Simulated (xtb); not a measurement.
# CH4O3Se (SMILES CO[SeH](=O)=O) at GFN2-xTB

What is the vertical ionisation energy of CH4O3Se at GFN2-xTB? 

The calculation is run with xtb 6.7.1.

9 further runs of the same task are left out: 9 set aside as unsound or not needed.

### 1 Starting point

The species is CH4O3Se (9 atoms), meant as a singlet with charge 0. As SMILES, `CO[SeH](=O)=O`. The shape comes from GFN2-xTB, which is rough for such elements, and wasn't checked as a minimum. This is one conformer, not always the lowest.

Bond lengths: C1–O2 1.419 Å, O2–Se3 1.759 Å, Se3–O4 1.549 Å, Se3–O5 1.559 Å, C1–H6 1.090 Å, C1–H7 1.092 Å, C1–H8 1.092 Å, Se3–H9 1.473 Å. Some angles: C1–O2–Se3 116.9°, O2–Se3–O4 108.9°, O2–Se3–O5 108.3°, O4–Se3–O5 118.0°, O2–C1–H6 106.2°, O2–C1–H7 110.7°, O2–C1–H8 110.6°, O2–Se3–H9 100.2°, O4–Se3–H9 110.0°, O5–Se3–H9 109.9°.

### 2 Energy and forces at GFN2-xTB

The input, mol.xyz:

```xyz
9

C      1.02829000     0.79050000     0.39569000
O      0.72437000    -0.49139000    -0.13148000
Se    -0.97100000    -0.83883000    -0.44816000
O     -1.06210000    -2.00645000    -1.46243000
O     -1.68548000     0.50010000    -0.80613000
H      2.05302000     1.00810000     0.09561000
H      0.35535000     1.54699000    -0.01460000
H      0.95550000     0.78530000     1.48560000
H     -1.39795000    -1.29432000     0.88590000
```

Run with:

```sh
xtb --grad --json -- mol.xyz > out.txt
```

Log:

```text
* xtb version 6.7.1
[...]
          :  # basis functions                  30          :
[...]
          :  # electrons                        32          :
[...]
          :  Hamiltonian                  GFN2-xTB          :
[...]
          :  net charge                          0          :
          :  unpaired electrons                  0          :
[...]
   *** convergence criteria satisfied after 12 iterations ***
[...]
         ::                     SUMMARY                     ::
         :::::::::::::::::::::::::::::::::::::::::::::::::::::
         :: total energy             -19.462999312605 Eh    ::
         :: gradient norm              0.000637749472 Eh/a0 ::
         :: HOMO-LUMO gap              7.372080948336 eV    ::
         ::.................................................::
         :: SCC energy               -19.556544798134 Eh    ::
         :: -> isotropic ES            0.080384964693 Eh    ::
         :: -> anisotropic ES          0.002048845901 Eh    ::
         :: -> anisotropic XC         -0.003921387645 Eh    ::
         :: -> dispersion             -0.005188279682 Eh    ::
         :: repulsion energy           0.093545485529 Eh    ::
         :: add. restraining           0.000000000000 Eh    ::
         :: total charge               0.000000000000 e     ::
         :::::::::::::::::::::::::::::::::::::::::::::::::::::
[...]
        16        2.0000           -0.4797585             -13.0549 (HOMO)
        17                         -0.2088395              -5.6828 (LUMO)
[...]
     #   Z          covCN         q      C6AA      α(0)
     1   6 C        3.763     0.031    20.096     6.390
     2   8 O        1.700    -0.260    18.305     5.776
     3  34 Se       3.624     0.506   219.537    25.818
     4   8 O        0.855    -0.304    19.857     5.974
     5   8 O        0.855    -0.340    20.528     6.075
     6   1 H        0.925     0.087     1.907     2.159
     7   1 H        0.924     0.084     1.935     2.175
     8   1 H        0.924     0.061     2.191     2.315
     9   1 H        0.922     0.135     1.498     1.914
[...]
molecular dipole:
                 x           y           z       tot (Debye)
 q only:        0.618       0.489       1.428
   full:        0.782       0.464       1.834       5.202
molecular quadrupole (traceless):
[...]
          | TOTAL ENERGY              -19.462999312605 Eh   |
          | GRADIENT NORM               0.000637749472 Eh/α |
          | HOMO-LUMO GAP               7.372080948336 eV   |
           -------------------------------------------------
[...]
```

Standard error:

```text
normal termination of xtb
```

Run time: 0.047 s. Hardware: 1 thread of Intel Xeon 6975P-C (Granite Rapids), shared host.

### 3 The doublet cation

The input, coord:

```
$coord
      1.943186476691      1.493828501517      0.747745730253  c
      1.368860912895     -0.928592520380     -0.248461190866  o
     -1.834924067012     -1.585158965120     -0.846899660012  se
     -2.007078116965     -3.791640982755     -2.763592176436  o
     -3.185095588534      0.945052034925     -1.523364920845  o
      3.879645528379      1.905032906235      0.180676714775  h
      0.671514178386      2.923387417535     -0.027590001420  h
      1.805633312080      1.484001925669      2.807377130744  h
     -2.641742635921     -2.445910317626      1.674108373806  h
$end
```

Run with:

```sh
xtb coord --chrg 1 --uhf 1 --grad --json --gfn 2 -P 1 | tee out.txt
```

Log:

```text
* xtb version 6.7.1
[...]
          :  # basis functions                  30          :
[...]
          :  # electrons                        31          :
[...]
          :  Hamiltonian                  GFN2-xTB          :
[...]
          :  net charge                          1          :
          :  unpaired electrons                  1          :
[...]
   *** convergence criteria satisfied after 17 iterations ***
[...]
         ::                     SUMMARY                     ::
         :::::::::::::::::::::::::::::::::::::::::::::::::::::
         :: total energy             -18.877150692261 Eh    ::
         :: gradient norm              0.049979058328 Eh/a0 ::
         :: HOMO-LUMO gap              7.358719184291 eV    ::
         ::.................................................::
         :: SCC energy               -18.970696177787 Eh    ::
         :: -> isotropic ES            0.190060338621 Eh    ::
         :: -> anisotropic ES          0.006804032934 Eh    ::
         :: -> anisotropic XC         -0.001134941180 Eh    ::
         :: -> dispersion             -0.004506791195 Eh    ::
         :: repulsion energy           0.093545485526 Eh    ::
         :: add. restraining           0.000000000000 Eh    ::
         :: total charge               0.999999999997 e     ::
         :::::::::::::::::::::::::::::::::::::::::::::::::::::
[...]
        16        1.2828           -0.6934037             -18.8685 (HOMO)
        17                         -0.4229758             -11.5098 (LUMO)
[...]
     #   Z          covCN         q      C6AA      α(0)
     1   6 c        3.763     0.002    20.596     6.469
     2   8 o        1.700    -0.181    17.032     5.572
     3  34 se       3.624     0.826   210.010    25.251
     4   8 o        0.855    -0.213    18.288     5.733
     5   8 o        0.855    -0.266    19.182     5.872
     6   1 h        0.925     0.220     1.003     1.566
     7   1 h        0.924     0.172     1.254     1.751
     8   1 h        0.924     0.193     1.133     1.665
     9   1 h        0.922     0.247     0.888     1.474
[...]
molecular dipole:
                 x           y           z       tot (Debye)
 q only:        0.180       0.021       1.333
   full:        0.298      -0.072       1.683       4.348
molecular quadrupole (traceless):
[...]
          | TOTAL ENERGY              -18.877150692261 Eh   |
          | GRADIENT NORM               0.049979058328 Eh/α |
          | HOMO-LUMO GAP               7.358719184291 eV   |
           -------------------------------------------------
[...]
```

Standard error:

```text
normal termination of xtb
```

It took 0.026 s on 1 thread of Intel Xeon 6975P-C (Granite Rapids), shared host.

### 4 Summary of results

At GFN2-xTB:

```
                                          quantity          value
                     singlet CH4O3Se: total energy   -19.46300 Eh
                    singlet CH4O3Se: dipole moment         5.20 D
                      singlet CH4O3Se: HOMO energy      -13.05 eV
                      singlet CH4O3Se: LUMO energy       -5.68 eV
                    singlet CH4O3Se: HOMO–LUMO gap        7.37 eV
                singlet CH4O3Se: dispersion energy  -13.62 kJ/mol
         singlet CH4O3Se: largest force on an atom     0.021 eV/Å
   singlet CH4O3Se: mean polarisability (D4 model)     58.6 bohr³
                      doublet cation: total energy   -18.87715 Eh
       doublet cation: HOMO energy (partly filled)      -18.87 eV
                       doublet cation: LUMO energy      -11.51 eV
                 doublet cation: dispersion energy  -11.83 kJ/mol
          doublet cation: largest force on an atom     1.542 eV/Å
    doublet cation: mean polarisability (D4 model)     55.4 bohr³
vertical ionisation energy (to the doublet cation)      15.942 eV
```

**Reading.** The vertical ionisation energy comes to 15.94 eV (1538 kJ/mol). No empirical shift is applied, and without it xTB methods put this difference several eV too high.
